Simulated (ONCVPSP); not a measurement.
# An ONCV potential for Cd, from input to tests

Do these settings give a usable potential? It is generated, then checked for transferability, scattering, ghosts and hardness.

Program: ONCVPSP 4.0.1.1 (patched build). Reference atom: PBE, scalar-relativistic, spherical and spin-unpolarised. All values are calculated.

## (1) The atom and the settings

Typed settings, in words:

```
element                 : cadmium (Cd, Z = 48)
type                    : optimised norm-conserving Vanderbilt (ONCV)
frozen core             : [Ar] 3d10
valence charge          : 20
reference configuration : 4s2 4p6 4d10 5s2
partial waves           : 4s+5s: rc 1.35 bohr, ncon 4, nbas 8, qcut 11 1/bohr, 3 projectors, debl 0.5 Ha; 4p: rc 0.92 bohr, ncon 5, nbas 9, qcut 13 1/bohr, 1 projector; 4d: rc 1.65 bohr, ncon 5, nbas 10, qcut 11 1/bohr, 2 projectors, debl 2.5 Ha
local potential         : polynomial inside 0.92 bohr (lpopt 5, dvloc0 3 Ha)
core correction         : not asked for
```

## (2) Generating the potential

Contents of Cd.dat:

```
# ATOM AND REFERENCE CONFIGURATION
# atsym  z   nc   nv     iexc    psfile
  Cd 48.00    6    4        4      upf
#
#   n    l    f
    1    0    2.00
    2    0    2.00
    2    1    6.00
    3    0    2.00
    3    1    6.00
    3    2   10.00
    4    0    2.00
    4    1    6.00
    4    2   10.00
    5    0    2.00
#
# PSEUDOPOTENTIAL AND OPTIMIZATION
# lmax
    2
#
#   l,   rc,      ep,       ncon, nbas, qcut
    0    1.35    0.00    4    8   11.00
    1    0.92    0.00    5    9   13.00
    2    1.65    0.00    5   10   11.00
#
# LOCAL POTENTIAL
# lloc, lpopt,  rc(5),   dvloc0
    4    5    0.92    3.00
#
# VANDERBILT-KLEINMAN-BYLANDER PROJECTORs
# l, nproj, debl
    0    3    0.50
    1    1    0.60
    2    2    2.50
#
# MODEL CORE CHARGE
# icmod, fcfact, rcfact
    0    0.00    0.00
#
# LOG DERIVATIVE ANALYSIS
# epsh1, epsh2, depsh
   -5.00    5.00    0.04
#
# OUTPUT GRID
# rlmax, drl
    6.00    0.01
#
# TEST CONFIGURATIONS
# ncnf
    4
# nvcnf
#   n    l    f
    4
    4    0    2.00
    4    1    6.00
    4    2   10.00
    5    0    1.00
#
    4
    4    0    2.00
    4    1    6.00
    4    2   10.00
    5    0    0.00
#
    4
    4    0    2.00
    4    1    6.00
    4    2    9.00
    5    0    0.00
#
    5
    4    0    2.00
    4    1    6.00
    4    2   10.00
    5    0    0.00
    5    1    2.00
#
```

Run with:

```console
oncvpsp.x < Cd.dat > Cd.out
```

What the program wrote to Cd.out (without the consistency checks and plot data):

```text
ONCVPSP  (Optimized Norm-Conservinng Vanderbilt PSeudopotential)
scalar-relativistic version 4.0.1.1, modified

#   n    l    f        energy (Ha)
    1    0    2.00    -9.7480415E+02
    2    0    2.00    -1.4472074E+02
    2    1    6.00    -1.2985396E+02
    3    0    2.00    -2.6972884E+01
    3    1    6.00    -2.2096279E+01
    3    2   10.00    -1.4465898E+01
    4    0    2.00    -3.8924178E+00
    4    1    6.00    -2.4610094E+00
    4    2   10.00    -4.3118281E-01
    5    0    2.00    -2.0799133E-01

Reference configufation results
  iterations    25
  all-electron total energy (Ha)   -5.59465379D+03

Begin loop to  construct optimized pseudo wave functions
and semi-local pseudopoentials for all angular momenta

   Wellstate for l =  0  n =  6
     eigenvalue =   0.2920
     asymptotic potential =   0.7920
     half-point radius =  6.9272

Calculating optimized projector #   1

 for l=   0

    Fraction of norm inside rc  0.928845
    Optimizing pswf for qcut=  11.01 a_B^-1,  ecut=  60.60 Ha
    Residual kinetic energy error=  7.68D-08 Ha

    Energy error per electron        Cutoff
         Ha          eV             Ha
         0.01000     0.27211       30.67
         0.00100     0.02721       38.66
         0.00010     0.00272       45.28
         0.00001     0.00027       50.84

Calculating optimized projector #   2

 for l=   0

    Fraction of norm inside rc  0.041580
    Optimizing pswf for qcut=  11.01 a_B^-1,  ecut=  60.60 Ha
    Residual kinetic energy error=  3.52D-08 Ha

    Energy error per electron        Cutoff
         Ha          eV             Ha
         0.01000     0.27211       23.71
         0.00100     0.02721       33.99
         0.00010     0.00272       42.18
         0.00001     0.00027       48.87

Calculating optimized projector #   3

 for l=   0

    Fraction of norm inside rc  0.023546
    Optimizing pswf for qcut=  11.01 a_B^-1,  ecut=  60.60 Ha
    Residual kinetic energy error=  2.33D-08 Ha

    Energy error per electron        Cutoff
         Ha          eV             Ha
         0.01000     0.27211       21.16
         0.00100     0.02721       32.22
         0.00010     0.00272       40.88
         0.00001     0.00027       47.85

Calculating optimized projector #   1

 for l=   1

    Fraction of norm inside rc  0.488858
    Optimizing pswf for qcut=  13.01 a_B^-1,  ecut=  84.59 Ha
    Residual kinetic energy error=  9.03D-05 Ha

    Energy error per electron        Cutoff
         Ha          eV             Ha
         0.01000     0.27211       41.31
         0.00100     0.02721       52.63
         0.00010     0.00272       80.70
         0.00001     0.00027      294.81

   Wellstate for l =  2  n =  6
     eigenvalue =   2.0688
     asymptotic potential =   2.5688
     half-point radius =  3.7037

Calculating optimized projector #   1

 for l=   2

    Fraction of norm inside rc  0.783100
    Optimizing pswf for qcut=  11.01 a_B^-1,  ecut=  60.58 Ha
    Residual kinetic energy error=  3.86D-09 Ha

    Energy error per electron        Cutoff
         Ha          eV             Ha
         0.01000     0.27211       27.83
         0.00100     0.02721       35.52
         0.00010     0.00272       41.95
         0.00001     0.00027       47.59

Calculating optimized projector #   2

 for l=   2

    Fraction of norm inside rc  0.089204
    Optimizing pswf for qcut=  11.01 a_B^-1,  ecut=  60.58 Ha
    Residual kinetic energy error=  4.56D-08 Ha

    Energy error per electron        Cutoff
         Ha          eV             Ha
         0.01000     0.27211       25.55
         0.00100     0.02721       34.52
         0.00010     0.00272       42.10
         0.00001     0.00027       48.76

Construct Vanderbilt / Kleinmman-Bylander projectors

B matrix Hermiticity error, ll=   0
   1   2    4.9787E-04
   1   3   -4.2015E-04
   2   3    1.4946E-05

  Orthonormal projector coefficients  2.8921E+01  5.0110E+00  8.0497E-01

B matrix Hermiticity error, ll=   2
   1   2   -2.8355E-04

  Orthonormal projector coefficients  4.3469E+00  8.5099E-01

Pseudoatom total energy -167.160923

Diagnostic tests using Vanderbilt-Kleinman-Bylander pseudopotentials
  1 or more projectors used as specified by nproj input data

   l    rcore       rmatch      e in        delta e   norm test  slope test

   0   1.3506873   1.3916971  -3.8924178   0.0000047   1.0002428   1.0002350
   0   1.3506873   1.3916971  -0.2079913   0.0000082   1.0000657   1.0000530
   0   1.3506873   1.3916971   0.2920087   0.0000572   1.0004242   1.0004242

   1   0.9210518   0.9490169  -2.4610094  -0.0000641   0.9999995   1.0000889

   2   1.6553360   1.7055956  -0.4311828   0.0000106   1.0001045   1.0001335
   2   1.6553360   1.7055956   2.0688172   0.0000801   1.0002793   1.0002793

 Testing for bound ghosts
   n   l    E NL Schr. Eq   E Basis Diag.   E Cutoff

   1   0       -3.892413       -3.892412    192.14
   2   0       -0.207983       -0.083894    192.14

   2   1       -2.461074       -2.457304    355.48

   3   2       -0.431172       -0.430436    202.45

 Testing for highly-localized positive-energy ghosts
       l    <radius>/rc     E Basis Diag.   E Cutoff

       0        0.303212       21.792445    192.14  WARNING - GHOST(+)

Test configuration 0

   n   l     f        eae           eps        diff
   1   0  2.0000 -974.80415051
   2   0  2.0000 -144.72073712
   2   1  6.0000 -129.85395751
   3   0  2.0000  -26.97288408
   3   1  6.0000  -22.09627933
   3   2 10.0000  -14.46589821
   4   0  2.0000   -3.89241777   -3.89241304    4.73D-06
   4   1  6.0000   -2.46100938   -2.46107351   -6.41D-05
   4   2 10.0000   -0.43118281   -0.43117225    1.06D-05
   5   0  2.0000   -0.20799133   -0.20798318    8.15D-06

    Total energies and differences
      AE_ref= -5.59465379D+03  AE_tst= -5.59465379D+03  dif=  0.00D+00
      PS_ref= -1.67160923D+02  PS_tst= -1.67160923D+02  dif=  2.84D-14
      PSP excitation error= -2.84D-14

Test configuration 1

   n   l     f        eae           eps        diff
   1   0  2.0000 -975.12921192
   2   0  2.0000 -145.04234602
   2   1  6.0000 -130.17575104
   3   0  2.0000  -27.29540877
   3   1  6.0000  -22.41879549
   3   2 10.0000  -14.78814194
   4   0  2.0000   -4.21716031   -4.21730776   -1.47D-04
   4   1  6.0000   -2.78634523   -2.78648345   -1.38D-04
   4   2 10.0000   -0.75373988   -0.75374508   -5.20D-06
   5   0  1.0000   -0.47988107   -0.47987215    8.92D-06

    Total energies and differences
      AE_ref= -5.59465379D+03  AE_tst= -5.59431303D+03  dif=  3.41D-01
      PS_ref= -1.67160923D+02  PS_tst= -1.66820106D+02  dif=  3.41D-01
      PSP excitation error= -5.34D-05

Test configuration 2

   n   l     f        eae           eps        diff
   1   0  2.0000 -975.50170953
   2   0  2.0000 -145.40966469
   2   1  6.0000 -130.54335276
   3   0  2.0000  -27.66369488
   3   1  6.0000  -22.78706887
   3   2 10.0000  -15.15605816
   4   0  2.0000   -4.58725149   -4.58765118   -4.00D-04
   4   1  6.0000   -3.15675576   -3.15701600   -2.60D-04
   4   2 10.0000   -1.11878103   -1.11882094   -3.99D-05

    Total energies and differences
      AE_ref= -5.59465379D+03  AE_tst= -5.59368366D+03  dif=  9.70D-01
      PS_ref= -1.67160923D+02  PS_tst= -1.66190632D+02  dif=  9.70D-01
      PSP excitation error= -1.59D-04

Test configuration 3

   n   l     f        eae           eps        diff
   1   0  2.0000 -976.13628752
   2   0  2.0000 -146.04998470
   2   1  6.0000 -131.18339151
   3   0  2.0000  -28.29800250
   3   1  6.0000  -23.42139061
   3   2 10.0000  -15.79142292
   4   0  2.0000   -5.19779048   -5.19799515   -2.05D-04
   4   1  6.0000   -3.75834972   -3.75836588   -1.62D-05
   4   2  9.0000   -1.68395636   -1.68382018    1.36D-04

    Total energies and differences
      AE_ref= -5.59465379D+03  AE_tst= -5.59228686D+03  dif=  2.37D+00
      PS_ref= -1.67160923D+02  PS_tst= -1.64793671D+02  dif=  2.37D+00
      PSP excitation error= -3.18D-04

Test configuration 4

   n   l     f        eae           eps        diff
   1   0  2.0000 -974.93755431
   2   0  2.0000 -144.85042888
   2   1  6.0000 -129.98369327
   3   0  2.0000  -27.10431336
   3   1  6.0000  -22.22767460
   3   2 10.0000  -14.59695679
   4   0  2.0000   -4.02681979   -4.02423917    2.58D-03
   4   1  6.0000   -2.59586021   -2.59329233    2.57D-03
   4   2 10.0000   -0.56150257   -0.55896868    2.53D-03
   5   1  2.0000   -0.10223177   -0.10245288   -2.21D-04

    Total energies and differences
      AE_ref= -5.59465379D+03  AE_tst= -5.59429840D+03  dif=  3.55D-01
      PS_ref= -1.67160923D+02  PS_tst= -1.66808097D+02  dif=  3.53D-01
      PSP excitation error=  2.57D-03
```

Wall time 5.9 s (1 thread of Neoverse-N1, shared host).

Partial waves on a coarse radial grid (AE all-electron, PS pseudo):

```
r (bohr)    4p AE   4p PS
   0.082   0.3864  0.0125
   0.165  -0.2462  0.0560
   0.248  -0.6285  0.1398
   0.330  -0.4967  0.2678
   0.413  -0.0941  0.4418
   0.495   0.3465  0.6410
   0.578   0.7171  0.8401
   0.660   0.9703  1.0057
   0.742   1.1143  1.1194
   0.825   1.1678  1.1680
   0.908   1.1541  1.1541
   0.990   1.0968  1.0968
   1.072   1.0139  1.0139
   1.155   0.9173  0.9173
   1.238   0.8170  0.8170
   1.320   0.7203  0.7203
   1.402   0.6293  0.6293
   1.485   0.5450  0.5450
   1.568   0.4691  0.4691
   1.650   0.4028  0.4028
   1.733   0.3438  0.3438
   1.815   0.2931  0.2931
   1.898   0.2488  0.2488
   1.980   0.2111  0.2111
   2.062   0.1788  0.1788
   2.145   0.1509  0.1509
```

## (3) Transferability, from the output's test configurations

Excitation and ionisation energies from 4s2 4p6 4d10 5s2, with the error of the potential.

```csv
valence configuration,charge,ΔE all-electron (eV),error AE − PS (meV)
4s2 4p6 4d10 5s1,+1,9.273,-1.5
4s2 4p6 4d10 5s0,+2,26.399,-4.3
4s2 4p6 4d9 5s0,+3,64.408,-8.7
4s2 4p6 4d10 5s0 5p2,0,9.671,+70
```

## (4) Logarithmic derivatives

Taken from the files of the generation run. The phase is arctan(r·R′/R) of the radial function R, unwrapped, with energies in Ha. A pole is an energy at which the radial function vanishes at the test radius. The pseudo phase is shifted by a multiple of π to meet the all-electron one at the reference energy. Levels narrower than the energy grid can be missing from the poles. The last column is the largest difference on the grid between −0.5 and +0.5 Ha.

| channel | radius (bohr) | reference (Ha) | poles AE | poles PS | window around the reference with phases within 0.05 rad (Ha) | largest difference near zero (rad) |
| --- | --- | --- | --- | --- | --- | --- |
| s | 1.37 | -0.21 | -3.06 | -3.06 | the whole range | 0.000 |
| p | 0.93 | -2.46 | none | 4.43 | the whole range | 0.007 |
| d | 1.68 | -0.43 | 0.33 | 0.33 | the whole range | 0.000 |

Phases (rad) along the scan:

```
E (Ha)    p AE    p PS    d AE    d PS
 -4.96  -0.040  -0.061   1.327   1.327
 -4.48  -0.273  -0.287   1.309   1.309
 -4.00  -0.492  -0.500   1.287   1.287
 -3.52  -0.682  -0.685   1.257   1.257
 -3.04  -0.838  -0.839   1.217   1.217
 -2.56  -0.962  -0.962   1.156   1.156
 -2.08  -1.062  -1.062   1.054   1.054
 -1.60  -1.142  -1.143   0.838   0.838
 -1.12  -1.207  -1.209   0.206   0.206
 -0.64  -1.261  -1.264  -0.920  -0.920
 -0.16  -1.306  -1.311  -1.382  -1.382
  0.32  -1.344  -1.351  -1.569  -1.569
  0.80  -1.377  -1.386  -1.686  -1.686
  1.28  -1.406  -1.417  -1.788  -1.788
  1.76  -1.432  -1.446  -1.909  -1.909
  2.24  -1.455  -1.471  -2.091  -2.091
  2.72  -1.475  -1.495  -2.447  -2.447
  3.20  -1.494  -1.517  -3.167  -3.167
  3.68  -1.512  -1.538  -3.876  -3.876
  4.16  -1.528  -1.559  -4.218  -4.218
  4.64  -1.543  -1.580  -4.385  -4.385
```

## (5) Convergence and ghost test

Read off the output, the cutoffs (Ha) at which the residual kinetic energy of the hardest occupied pseudo-wave falls to 1 and 0.1 mHa per electron: 53 Ha and 81 Ha.

The program's own ghost test: no bound ghost flagged; GHOST(+) flagged for s at 593.0 eV.

Cutoff (Ha) at which the first wave of each channel reaches a given error (Ha per electron):

```
  error     s      p     d
1.0e-02  30.7   41.3  27.8
3.2e-03  34.9   47.4  31.8
1.0e-03  38.7   52.6  35.5
3.2e-04  42.1   57.9  38.9
1.0e-04  45.3   80.7  41.9
3.2e-05  48.0  251.7  45.1
1.0e-05  50.8  294.8  47.6
```

## (6) Outcome

| quantity | value |
| --- | --- |
| cutoffs for 1 and 0.1 mHa per electron, occupied waves | 53 Ha and 81 Ha |
| bound ghosts | none found |
| GHOST(+) flags | s at 593 eV |
| largest test error (AE − PS) | +70 meV, for 4s2 4p6 4d10 5s0 5p2 |
| largest phase difference near zero energy, channels read | 0.007 rad |

What this shows: By total energies transferability is fair: the largest error is 70 meV on 9.7 eV, for 4s2 4p6 4d10 5s0 5p2. By its cutoff, 53 Ha for the looser tolerance, it is hard. At the looser tolerance the 4p wave is the slowest; 4s needs 39 Ha. It is free of bound ghosts as far as tested. Near zero energy the phases of the channels with partial waves agree within 0.007 rad. The program also flags highly localised states, GHOST(+) (s). These are tests on the free atom; a crystal test is still owed.
